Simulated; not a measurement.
# Zn2Pt: a trial structure relaxed

Aim: relax Zn2Pt from this start, MoSi2 (C11b) type (I4/mmm, No. 139), and see where it ends.

Program: an electronic-structure code. Level of theory: DFT PBE, scalar-relativistic, plane waves, PAW. These are calculated values, not measurements.

### Step 1. The starting structure

The structure is tetragonal, space group I4/mmm (No. 139). Conventional cell: a = 3.243 Å, b = 3.243 Å, c = 7.954 Å, α = 90.00°, β = 90.00°, γ = 90.00°. Zn (site symmetry 4mm) is surrounded by 5 Zn at 2.62 to 2.66 Å and 5 Pt at 2.64 to 2.66 Å. Pt (site symmetry 4/mmm) has 10 Zn at 2.64 to 2.66 Å as nearest neighbours.

As a file:

```cif
data_structure
_symmetry_space_group_name_H-M 'P 1'
_symmetry_Int_Tables_number 1
_cell_length_a 4.5908
_cell_length_b 4.5908
_cell_length_c 4.5908
_cell_angle_alpha 138.639
_cell_angle_beta 138.639
_cell_angle_gamma 59.926
_cell_volume 41.82
loop_
_atom_site_label
_atom_site_type_symbol
_atom_site_fract_x
_atom_site_fract_y
_atom_site_fract_z
_atom_site_occupancy
Zn1 Zn 0.66500 0.66500 0.00000 1
Zn2 Zn 0.33500 0.33500 0.00000 1
Pt1 Pt 0.00000 0.00000 0.00000 1
```

### Step 2. Probe: one point at the start

File input.yaml:

```yaml
crystal:
  lattice:
    - [-1.6212987728, 1.6212987728, 3.9772485519]
    - [1.6212987728, -1.6212987728, 3.9772485519]
    - [1.6212987728, 1.6212987728, -3.9772485519]
  atoms:
    - { symbol: Zn, position: [0.665, 0.665, 0.0] }
    - { symbol: Zn, position: [0.335, 0.335, 0.0] }
    - { symbol: Pt, position: [0.0, 0.0, 0.0] }
basis:
  ecutwfc: 420
kpoints:
  mp_grid: { grid: [8, 8, 8] }
hamiltonian:
  xc: pbe
scf:
  occupations: { method: gaussian, width: 0.1 }
  lower_state_search: "off"
output:
  forces: true
  stress: true
  eigenvalues: true
```

Started as:

```console
dft run input.yaml --threads 1 --pin off --max-ram 2560MiB --backend cpu --events-out ev --progress --plain --runs-dir out
```

Standard output, shortened:

```text
Warning: RAYON_NUM_THREADS=1 ignored (pool sized by the plan → 1); use --threads N
[...]
Pseudopotentials: kind: paw
Pseudopotential: Zn, paw, valence charge 12, recommended cutoff 420 eV (normal), Zn.paw
Pseudopotential: Pt, paw, valence charge 18, recommended cutoff 420 eV (normal), Pt.paw
Functional definition: PBE
[...]
Crystal: 3 atoms, lattice volume = 41.819 Å³
Basis set: ecut = 420 eV, 849 PW (Γ), FFT grids on a1+a3, a2+a3, a3, exchange–correlation on 48×48×64 points (8 copies of the dense FFT grid, shifted against one another)
Bands: 26, of which v1, the nominal top of the filled ones, is band 21 counted from 1 (20 counted from 0)
Symmetry: 16 space group operations
[...]
SCF iter   7: F=-19162.155062 eV  HF=-19162.155062 eV  |F-HF|=1.78e-8  |Δ(HF+E_count)|=   6.76e-8  Δρ=7.85e-6  dr2=1.51e-8  ethr=2.38e-10  ⟨swp⟩=6.5  Hψ=6318  notcnv=0
[...]
SCF converged after 7 iterations
Free energy (F): -19162.155062 eV
[...]
E sigma→0 (E₀):  -19162.152690 eV
Entropy (-TS):   -0.004743 eV (-1.581 meV/atom)
Fermi energy:    16.546904 eV
[...]
--- Forces (eV/Å), atoms counted from 1 ---
  atom   1  Zn    -0.00000000     0.00000000     0.14094555
  atom   2  Zn     0.00000000     0.00000000    -0.14094555
  atom   3  Pt    -0.00000000     0.00000000     0.00000000
[...]
--- Stress (GPa, compression-positive) ---
        7.990340       0.000000       0.000000
        0.000000       7.990340      -0.000000
        0.000000      -0.000000      11.938681
  P = ⅓ Tr σ = 9.3065 GPa (93.065 kbar)
--- Band table (eV; the first three rows and the last of 59) ---
[... band rows left out ...]
[...]
```

Run time: 4.9 s. Hardware: 1 thread of Arm Neoverse V2, shared host; peak memory 0.34 GiB.

The probe gives pressure 9.3 GPa, largest force 0.14 eV/Å, gap on this mesh none (metal). With stress or forces this large, a rough relaxation on a coarse mesh goes ahead of the careful one.

(Continued in part 2 of 3.)
